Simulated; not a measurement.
# Mn2N: the cost of one run

Program: an electronic-structure code. Level of theory: DFT PBE, scalar-relativistic, plane waves, PAW. These are calculated values, not measurements.

2 further runs of the same task are left out: 1 that didn't finish, 1 set aside as unsound or not needed.

## Step 1: The system as given

It takes space group I4/mmm (No. 139, tetragonal). Conventional cell: a = 3.711 Å, b = 3.711 Å, c = 5.126 Å, α = 90.00°, β = 90.00°, γ = 90.00°. Mn (site symmetry -4m2) has 4 N at 2.26 Å and 6 Mn at 2.56 to 2.62 Å in its first shell of neighbours. N (site symmetry 4/mmm) is surrounded by 8 Mn at 2.26 Å.

As a file:

```
Mn N
1.0
    -1.85559    1.85559    2.56304
     1.85559   -1.85559    2.56304
     1.85559    1.85559   -2.56304
Mn N
2 1
Direct
  0.25000 0.75000 0.50000
  0.75000 0.25000 0.50000
  0.00000 0.00000 0.00000
```

A structure generator made this guess: species swapped into a database cell of Ag2Se (I4/mmm, No. 139), with Mn on the Ag sites and N on the Se sites. The dimensions are guesses.

## Step 2: A first look at the guess

The input, input.yaml:

```yaml
crystal:
  lattice:
    - [-1.85559154, 1.85559154, 2.5630361]
    - [1.85559154, -1.85559154, 2.5630361]
    - [1.85559154, 1.85559154, -2.5630361]
  atoms:
    - { symbol: Mn, position: [0.25, 0.75, 0.5], spin: 4.0 }
    - { symbol: Mn, position: [0.75, 0.25, 0.5], spin: 4.0 }
    - { symbol: "N", position: [0.0, 0.0, 0.0] }
basis:
  ecutwfc: 420
kpoints:
  mp_grid: { grid: [6, 6, 6] }
hamiltonian:
  xc: pbe
scf:
  occupations: { method: gaussian, width: 0.1 }
  lower_state_search: "off"
output:
  forces: true
  stress: true
  eigenvalues: true
  populations: true
magnetization:
  spin_polarized: true
```

Command:

```sh
$ dft run input.yaml --threads 1 --pin off --max-ram 2560MiB --backend cpu --events-out ev --progress --plain --runs-dir out
```

**Question.** How long does this run take on 1 thread of Intel Xeon at 2.50GHz (Skylake/Cascade Lake), shared host, and how much memory does it need?

About 11 s, with a peak of 0.35 GiB.
